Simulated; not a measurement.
**BLYP/def2-SVPD run of MgNH2Cl (SMILES [NH2][Mg][Cl])**

Aim: the electronic atomisation energy of MgNH2Cl at BLYP/def2-SVPD, from 5 runs. 

The results are computed with an electronic-structure code.

78 further runs of the same task are left out: 78 set aside as unsound or not needed. Runs told in other sessions of the task aren't counted.

### 1 The system as given

MgNH2Cl: 5 atoms, total charge 0, spin state singlet. As SMILES, `[NH2][Mg][Cl]`. Geometry: relaxed at PBE0-D4/def2-TZVP.

Bond lengths: N1–Mg2 1.874 Å, Mg2–Cl3 2.184 Å, N1–H4 1.009 Å, N1–H5 1.009 Å. Angles: N1–Mg2–Cl3 180.0°, Mg2–N1–H4 126.3°, Mg2–N1–H5 126.3°, H4–N1–H5 107.3°.

### 2 The energy at BLYP/def2-SVPD

The input, job.yaml:

```yaml
crystal:
  periodic: [false, false, false]
  atoms:
    - {symbol: "N", position_ang: [-0.617700, 0.544600, -0.444600]}
    - {symbol: Mg, position_ang: [0.624500, -0.561800, 0.418000]}
    - {symbol: Cl, position_ang: [2.072300, -1.850800, 1.423300]}
    - {symbol: H, position_ang: [-0.787700, 1.519100, -0.248100]}
    - {symbol: H, position_ang: [-1.241500, 0.275300, -1.190000]}
basis:
  gaussian:
    orbitals: def2-SVPD
hamiltonian:
  xc: {name: BLYP}
accuracy: high
output:
  orbitals: {seedname: orbitals}
```

Command:

```console
$ dft run job.yaml --threads 1 --pin off --max-ram 2610MiB --events-out events.jsonl --progress --plain --runs-dir runs
```

Output:

```text
Warning: RAYON_NUM_THREADS=1 ignored (pool sized by the plan → 1); use --threads N
Functional definition: BLYP
  name "BLYP"
  parameter beta = 0.0042
  parameter a = 0.04918
  parameter b = 0.132
  parameter c = 0.2533
  parameter d = 0.349
  exchange = b88_x(beta = beta)
  correlation = lyp_c(a = a, b = b, c = c, d = d)
1539 factors; integrals over basis functions are off by at most 3.7e-9 eV
mean field evaluation 1: about -19473.0640 eV, gradient 7.5e1 eV
mean field evaluation 2: about -19397.4977 eV, gradient 1.5e2 eV
mean field evaluation 4: about -19484.0538 eV, gradient 2.1e1 eV
mean field evaluation 8: about -19485.2196 eV, gradient 2.5e-1 eV
mean field evaluation 16: about -19485.2198 eV, gradient 5.3e-6 eV
mean field -19485.21975179 eV, -716.0686183221 hartree, gradient 7.7e-8 eV, S^2 0.000000; 0 other end points of the search recorded, 0 dependent functions left out
reference -19485.21980399 eV, -716.0686202401 hartree; 19, 19 occupied and 65, 65 virtual orbitals, 1539 factors
Total energy: -19485.21980399 eV, -716.0686202401 hartree
```

Run time: 5.1 s. Hardware: 1 thread of Arm Neoverse V1, shared host; peak memory 0.19 GiB.

### 3 The Cl atom, same level

The input, job.yaml:

```yaml
crystal:
  periodic: [false, false, false]
  atoms:
    - {symbol: Cl, position_ang: [0.000000, 0.000000, 0.000000]}
basis:
  gaussian:
    orbitals: def2-SVPD
magnetization:
  spin_polarized: true
  initial_magnetization: 1
accuracy: high
hamiltonian:
  xc: {name: BLYP}
```

Run the same way, it converges to -459.99839 Eh (log not shown).

### 4 The H atom at the same level

The input, input.yaml:

```yaml
crystal:
  periodic: [false, false, false]
  atoms:
    - {symbol: H, position_ang: [0.000000, 0.000000, 0.000000]}
basis:
  gaussian:
    orbitals: def2-SVPD
hamiltonian:
  xc: {name: BLYP}
magnetization:
  spin_polarized: true
  initial_magnetization: 1
accuracy: high
```

Run the same way, it converges to -0.49640 Eh (log not shown).

### 5 The Mg atom, same level

The input, input.yaml:

```yaml
crystal:
  periodic: [false, false, false]
  atoms:
    - {symbol: Mg, position_ang: [0.000000, 0.000000, 0.000000]}
basis:
  gaussian: {orbitals: def2-SVPD}
hamiltonian: {xc: {name: BLYP}}
accuracy: high
```

Run the same way, it converges to -200.00668 Eh (log not shown).

### 6 The N atom

The input, in.yaml:

```yaml
crystal:
  periodic: [false, false, false]
  atoms:
    - symbol: "N"
      position_ang: [0.000000, 0.000000, 0.000000]
basis:
  gaussian: {orbitals: def2-SVPD}
magnetization: {spin_polarized: true, initial_magnetization: 3}
hamiltonian: {xc: {name: BLYP}}
accuracy: high
```

Run the same way, it converges to -54.52339 Eh (log not shown).

### 7 What came out

Level: BLYP/def2-SVPD.

| quantity | value |
| --- | --- |
| molecule: total energy | -716.06862 Eh |
| molecule: HOMO energy | -5.29 eV |
| molecule: LUMO energy | -1.96 eV |
| molecule: HOMO–LUMO gap | 3.33 eV |
| Cl atom: total energy | -459.99839 Eh |
| Cl atom: ⟨S²⟩ | 0.752 |
| H atom: total energy | -0.49640 Eh |
| H atom: ⟨S²⟩ | 0.750 |
| Mg atom: total energy | -200.00668 Eh |
| N atom: total energy | -54.52339 Eh |
| N atom: ⟨S²⟩ | 3.753 |
| electronic atomisation energy | 14.894 eV |

In words: Taking the molecule apart into free atoms costs 14.89 eV (343 kcal/mol), before zero-point energy and without spin-orbit coupling.
